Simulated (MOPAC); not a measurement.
# CH4BrFGeSi (SMILES F[C]1(Br)[SiH2][GeH2]1) at 5 levels

Aim: a comparison of 5 runs (MNDO, PM3, PM6, PM6-D3H4, PM7) of CH4BrFGeSi. 

Program for the calculation: MOPAC 23.2.5.

### Step 1. The structure to begin with

CH4BrFGeSi: 9 atoms, total charge 0, spin state singlet. As SMILES, `F[C]1(Br)[SiH2][GeH2]1`. Geometry: a rough force-field guess.

Bond lengths: F1–C2 1.422 Å, C2–Br3 1.934 Å, C2–Si4 1.811 Å, C2–Ge5 1.917 Å, Si4–Ge5 2.420 Å, Si4–H6 1.460 Å, Si4–H7 1.478 Å, Ge5–H8 1.508 Å, Ge5–H9 1.613 Å. Some angles: F1–C2–Br3 115.1°, F1–C2–Si4 114.4°, F1–C2–Ge5 115.3°, Br3–C2–Si4 114.0°, Br3–C2–Ge5 112.7°, Si4–C2–Ge5 80.9°, C2–Si4–Ge5 51.5°, C2–Ge5–Si4 47.7°, C2–Si4–H6 118.2°, C2–Si4–H7 115.5°.

### Step 2. Energy and forces at MNDO (run 1)

File ch4brfgesi.mop:

```
MNDO 1SCF BONDS DISP GRADIENTS AUX(PRECISION=6) THREADS=1
CH4BrFGeSi

F 1.753800 1 -0.352600 1 1.065900 1
C 0.769400 1 -0.459500 1 0.044800 1
Br 1.095400 1 -1.840400 1 -1.269700 1
Si 0.253600 1 1.125200 1 -0.665100 1
Ge -1.048600 1 -0.431200 1 0.652900 1
H 0.520400 1 2.342900 1 0.095600 1
H -0.223800 1 1.070600 1 -2.063100 1
H -1.906200 1 -1.412300 1 -0.106100 1
H -1.125500 1 -0.088900 1 2.227600 1
```

On the command line:

```sh
$ mopac ch4brfgesi.mop
```

ch4brfgesi.out:

```text
MOPAC v23.2.5
MNDO CALCULATION RESULTS
[...]
           Empirical Formula: C H4 F Br Si Ge  =     9 atoms
      MOLECULAR POINT GROUP   :   C1
[...]
     SCF FIELD WAS ACHIEVED
[...]
                              SUM =         33.31739 KCAL/MOL = FINAL HEAT OF FORMATION
          TOTAL ENERGY            =      -1176.14226 EV
          ELECTRONIC ENERGY       =      -3133.85282 EV
          CORE-CORE REPULSION     =       1957.71056 EV
          COSMO AREA              =        151.01 SQUARE ANGSTROMS
          COSMO VOLUME            =        155.05 CUBIC ANGSTROMS
          GRADIENT NORM           =        184.23374          =       61.41125 PER ATOM
          IONIZATION POTENTIAL    =          8.157352 EV
          HOMO LUMO ENERGIES (EV) =         -8.157 -0.805
          NO. OF FILLED LEVELS    =         15
          MOLECULAR WEIGHT        =        215.6205         POINT GROUP:  C1
[...]
                             CARTESIAN COORDINATES
   1    F        1.753800000    -0.352600000     1.065900000
   2    C        0.769400000    -0.459500000     0.044800000
   3   Br        1.095400000    -1.840400000    -1.269700000
   4   Si        0.253600000     1.125200000    -0.665100000
   5   Ge       -1.048600000    -0.431200000     0.652900000
   6    H        0.520400000     2.342900000     0.095600000
   7    H       -0.223800000     1.070600000    -2.063100000
   8    H       -1.906200000    -1.412300000    -0.106100000
   9    H       -1.125500000    -0.088900000     2.227600000
           Empirical Formula: C H4 F Br Si Ge  =     9 atoms
      MOLECULAR POINT GROUP   :   C1
[...]
              NET ATOMIC CHARGES AND DIPOLE CONTRIBUTIONS
  ATOM NO.   TYPE          CHARGE      No. of ELECS.   s-Pop       p-Pop
    1          F          -0.224434        7.2244     1.90673     5.31771
    2          C          -0.444150        4.4442     1.36228     3.08187
    3         Br          -0.130948        7.1309     1.98968     5.14127
    4         Si           0.802430        3.1976     1.08587     2.11170
    5         Ge           0.993448        3.0066     0.94146     2.06509
    6          H          -0.212581        1.2126     1.21258
    7          H          -0.212823        1.2128     1.21282
    8          H          -0.293154        1.2932     1.29315
    9          H          -0.277789        1.2778     1.27779
 DIPOLE           X         Y         Z       TOTAL
 POINT-CHG.    -4.364     3.418    -0.705     5.588
 HYBRID         1.804    -1.350     0.104     2.256
 SUM           -2.560     2.067    -0.602     3.345
[...]
 * JOB ENDED NORMALLY *
[...]
```

It took 0.04 s on 1 thread of Arm Neoverse N1, shared host.

### Step 3. Energy and forces at PM3 (run 2)

File job.mop:

```
DISP BONDS GRADIENTS 1SCF PM3 AUX(PRECISION=6) T=10M THREADS=1
CH4BrFGeSi gradient

F      1.753800 +1    -0.352600 +1     1.065900 +1
C      0.769400 +1    -0.459500 +1     0.044800 +1
Br     1.095400 +1    -1.840400 +1    -1.269700 +1
Si     0.253600 +1     1.125200 +1    -0.665100 +1
Ge    -1.048600 +1    -0.431200 +1     0.652900 +1
H      0.520400 +1     2.342900 +1     0.095600 +1
H     -0.223800 +1     1.070600 +1    -2.063100 +1
H     -1.906200 +1    -1.412300 +1    -0.106100 +1
H     -1.125500 +1    -0.088900 +1     2.227600 +1
```

On the command line:

```sh
$ mopac job.mop
```

job.out:

```text
MOPAC v23.2.5
PM3 CALCULATION RESULTS
[...]
           Empirical Formula: C H4 F Br Si Ge  =     9 atoms
      MOLECULAR POINT GROUP   :   C1
[...]
     SCF FIELD WAS ACHIEVED
[...]
                              SUM =         14.29198 KCAL/MOL = FINAL HEAT OF FORMATION
          TOTAL ENERGY            =      -1131.77227 EV
          ELECTRONIC ENERGY       =      -2925.15519 EV
          CORE-CORE REPULSION     =       1793.38293 EV
          COSMO AREA              =        151.01 SQUARE ANGSTROMS
          COSMO VOLUME            =        155.05 CUBIC ANGSTROMS
          GRADIENT NORM           =        155.76832          =       51.92277 PER ATOM
          IONIZATION POTENTIAL    =          9.489032 EV
          HOMO LUMO ENERGIES (EV) =         -9.489 -2.427
          NO. OF FILLED LEVELS    =         15
          MOLECULAR WEIGHT        =        215.6205         POINT GROUP:  C1
[...]
                             CARTESIAN COORDINATES
   1    F        1.753800000    -0.352600000     1.065900000
   2    C        0.769400000    -0.459500000     0.044800000
   3   Br        1.095400000    -1.840400000    -1.269700000
   4   Si        0.253600000     1.125200000    -0.665100000
   5   Ge       -1.048600000    -0.431200000     0.652900000
   6    H        0.520400000     2.342900000     0.095600000
   7    H       -0.223800000     1.070600000    -2.063100000
   8    H       -1.906200000    -1.412300000    -0.106100000
   9    H       -1.125500000    -0.088900000     2.227600000
           Empirical Formula: C H4 F Br Si Ge  =     9 atoms
      MOLECULAR POINT GROUP   :   C1
[...]
              NET ATOMIC CHARGES AND DIPOLE CONTRIBUTIONS
  ATOM NO.   TYPE          CHARGE      No. of ELECS.   s-Pop       p-Pop
    1          F          -0.118061        7.1181     1.81172     5.30634
    2          C          -0.229023        4.2290     1.27846     2.95057
    3         Br          -0.021915        7.0219     1.96949     5.05242
    4         Si           0.575990        3.4240     0.99210     2.43191
    5         Ge           0.066786        3.9332     0.55627     3.37694
    6          H          -0.061773        1.0618     1.06177
    7          H          -0.050625        1.0506     1.05062
    8          H          -0.095049        1.0950     1.09505
    9          H          -0.066329        1.0663     1.06633
 DIPOLE           X         Y         Z       TOTAL
 POINT-CHG.    -0.462     3.591    -2.339     4.311
 HYBRID         0.266    -0.730     0.414     0.880
 SUM           -0.196     2.861    -1.925     3.454
[...]
 * JOB ENDED NORMALLY *
[...]
```

Run time: 0.04 s. Hardware: 1 thread of Arm Neoverse N1, shared host.

Run 3 isn't shown in full; the table further down has it.

### Step 4. Energy and forces at PM6-D3H4 (run 4)

File input.mop:

```
PM6-D3H4 1SCF BONDS GRADIENTS DISP THREADS=1 AUX(PRECISION=6)
CH4BrFGeSi charge 0

F      1.753800 1    -0.352600 1     1.065900 1
C      0.769400 1    -0.459500 1     0.044800 1
Br     1.095400 1    -1.840400 1    -1.269700 1
Si     0.253600 1     1.125200 1    -0.665100 1
Ge    -1.048600 1    -0.431200 1     0.652900 1
H      0.520400 1     2.342900 1     0.095600 1
H     -0.223800 1     1.070600 1    -2.063100 1
H     -1.906200 1    -1.412300 1    -0.106100 1
H     -1.125500 1    -0.088900 1     2.227600 1
```

On the command line:

```sh
$ mopac input.mop
```

input.out:

```text
MOPAC v23.2.5
PM6-D3H4 CALCULATION RESULTS
[...]
           Empirical Formula: C H4 F Br Si Ge  =     9 atoms
      MOLECULAR POINT GROUP   :   C1
[...]
     SCF FIELD WAS ACHIEVED
[...]
                              SUM =        224.36504 KCAL/MOL = FINAL HEAT OF FORMATION
          TOTAL ENERGY            =      -1017.66160 EV
          ELECTRONIC ENERGY       =      -2847.18676 EV
          CORE-CORE REPULSION     =       1829.52517 EV
          COSMO AREA              =        151.01 SQUARE ANGSTROMS
          COSMO VOLUME            =        155.05 CUBIC ANGSTROMS
          GRADIENT NORM           =        149.20109          =       49.73370 PER ATOM
          IONIZATION POTENTIAL    =          8.524094 EV
          HOMO LUMO ENERGIES (EV) =         -8.524 -1.239
          NO. OF FILLED LEVELS    =         15
          MOLECULAR WEIGHT        =        215.6205         POINT GROUP:  C1
[...]
                             CARTESIAN COORDINATES
   1    F        1.753800000    -0.352600000     1.065900000
   2    C        0.769400000    -0.459500000     0.044800000
   3   Br        1.095400000    -1.840400000    -1.269700000
   4   Si        0.253600000     1.125200000    -0.665100000
   5   Ge       -1.048600000    -0.431200000     0.652900000
   6    H        0.520400000     2.342900000     0.095600000
   7    H       -0.223800000     1.070600000    -2.063100000
   8    H       -1.906200000    -1.412300000    -0.106100000
   9    H       -1.125500000    -0.088900000     2.227600000
           Empirical Formula: C H4 F Br Si Ge  =     9 atoms
      MOLECULAR POINT GROUP   :   C1
[...]
              NET ATOMIC CHARGES AND DIPOLE CONTRIBUTIONS
  ATOM NO.   TYPE          CHARGE      No. of ELECS.   s-Pop       p-Pop       d-Pop
    1          F          -0.146210        7.1462     1.97687     5.16934
    2          C          -0.082013        4.0820     1.17938     2.90263
    3         Br          -0.120109        7.1201     1.98675     5.12566     0.00770
    4         Si           0.470738        3.5293     1.21475     1.83243     0.48208
    5         Ge          -0.574734        4.5747     1.22269     3.35205
    6          H           0.038250        0.9618     0.96175
    7          H           0.045208        0.9548     0.95479
    8          H           0.180192        0.8198     0.81981
    9          H           0.188679        0.8113     0.81132
 DIPOLE           X         Y         Z       TOTAL
 POINT-CHG.    -1.321     4.585    -1.843     5.115
 HYBRID         1.404    -1.285     0.064     1.904
 SUM            0.082     3.300    -1.780     3.750
[...]
 * JOB ENDED NORMALLY *
[...]
```

It took 0.04 s on 1 thread of Arm Neoverse N1, shared host.

### Step 5. Energy and gradient at PM7 (run 5)

File job.mop:

```
PM7 1SCF DISP GRADIENTS BONDS AUX(PRECISION=9) THREADS=1
CH4BrFGeSi, PM7

F 1.753800 1 -0.352600 1 1.065900 1
C 0.769400 1 -0.459500 1 0.044800 1
Br 1.095400 1 -1.840400 1 -1.269700 1
Si 0.253600 1 1.125200 1 -0.665100 1
Ge -1.048600 1 -0.431200 1 0.652900 1
H 0.520400 1 2.342900 1 0.095600 1
H -0.223800 1 1.070600 1 -2.063100 1
H -1.906200 1 -1.412300 1 -0.106100 1
H -1.125500 1 -0.088900 1 2.227600 1
```

On the command line:

```sh
$ mopac job.mop
```

job.out:

```text
MOPAC v23.2.5
PM7 CALCULATION RESULTS
[...]
           Empirical Formula: C H4 F Br Si Ge  =     9 atoms
      MOLECULAR POINT GROUP   :   C1
[...]
     SCF FIELD WAS ACHIEVED
[...]
                              SUM =         -2.58034 KCAL/MOL = FINAL HEAT OF FORMATION
          TOTAL ENERGY            =      -1052.65227 EV
          ELECTRONIC ENERGY       =      -2892.89359 EV
          CORE-CORE REPULSION     =       1840.24132 EV
          COSMO AREA              =        151.01 SQUARE ANGSTROMS
          COSMO VOLUME            =        155.05 CUBIC ANGSTROMS
          GRADIENT NORM           =        151.77402          =       50.59134 PER ATOM
          IONIZATION POTENTIAL    =          9.245035 EV
          HOMO LUMO ENERGIES (EV) =         -9.245 -2.339
          NO. OF FILLED LEVELS    =         15
          MOLECULAR WEIGHT        =        215.6205         POINT GROUP:  C1
[...]
                             CARTESIAN COORDINATES
   1    F        1.753800000    -0.352600000     1.065900000
   2    C        0.769400000    -0.459500000     0.044800000
   3   Br        1.095400000    -1.840400000    -1.269700000
   4   Si        0.253600000     1.125200000    -0.665100000
   5   Ge       -1.048600000    -0.431200000     0.652900000
   6    H        0.520400000     2.342900000     0.095600000
   7    H       -0.223800000     1.070600000    -2.063100000
   8    H       -1.906200000    -1.412300000    -0.106100000
   9    H       -1.125500000    -0.088900000     2.227600000
           Empirical Formula: C H4 F Br Si Ge  =     9 atoms
      MOLECULAR POINT GROUP   :   C1
[...]
              NET ATOMIC CHARGES AND DIPOLE CONTRIBUTIONS
  ATOM NO.   TYPE          CHARGE      No. of ELECS.   s-Pop       p-Pop       d-Pop
    1          F          -0.136183        7.1362     1.97580     5.16038
    2          C          -0.123421        4.1234     1.14871     2.97471
    3         Br          -0.028743        7.0287     1.95125     5.07347     0.00403
    4         Si           0.043108        3.9569     0.87056     2.94602     0.14031
    5         Ge          -0.164211        4.1642     0.99837     3.16584
    6          H           0.076575        0.9234     0.92343
    7          H           0.075431        0.9246     0.92457
    8          H           0.114428        0.8856     0.88557
    9          H           0.143017        0.8570     0.85698
 DIPOLE           X         Y         Z       TOTAL
 POINT-CHG.    -2.585     1.743    -0.442     3.149
 HYBRID         1.059    -0.328     0.204     1.127
 SUM           -1.526     1.415    -0.237     2.095
[...]
 * JOB ENDED NORMALLY *
[...]
```

Wall time 0.04 s (1 thread of Arm Neoverse N1, shared host).

### Step 6. All runs side by side

```tsv
run	level	heat of formation (kcal/mol)	dipole moment (D)	HOMO energy (eV)	LUMO energy (eV)	wall time
1	MNDO	33.32	3.35	-8.16	-0.81	0.04 s
2	PM3	14.29	3.45	-9.49	-2.43	0.04 s
3	PM6	224.96	3.75	-8.52	-1.24	0.04 s
4	PM6-D3H4	224.37	3.75	-8.52	-1.24	0.04 s
5	PM7	-2.58	2.09	-9.24	-2.34	0.04 s
```

### Step 7. Results

```
                                        quantity          value
                             run 5: total energy   -38.68426 Eh
                            run 5: dipole moment         2.09 D
                              run 5: HOMO energy       -9.24 eV
                              run 5: LUMO energy       -2.34 eV
                            run 5: HOMO–LUMO gap        6.91 eV
                        run 5: dispersion energy   -1.43 kJ/mol
run 5: heat of formation at this unrelaxed shape  -2.6 kcal/mol
                 run 5: largest force on an atom     4.130 eV/Å
```

In words: The dipole moment runs from 2.09 D (PM7) to 3.75 D (PM6). The HOMO–LUMO gap runs from 6.91 eV (PM7) to 7.35 eV (MNDO). All runs together took 0.2 s, the longest 0.04 s.
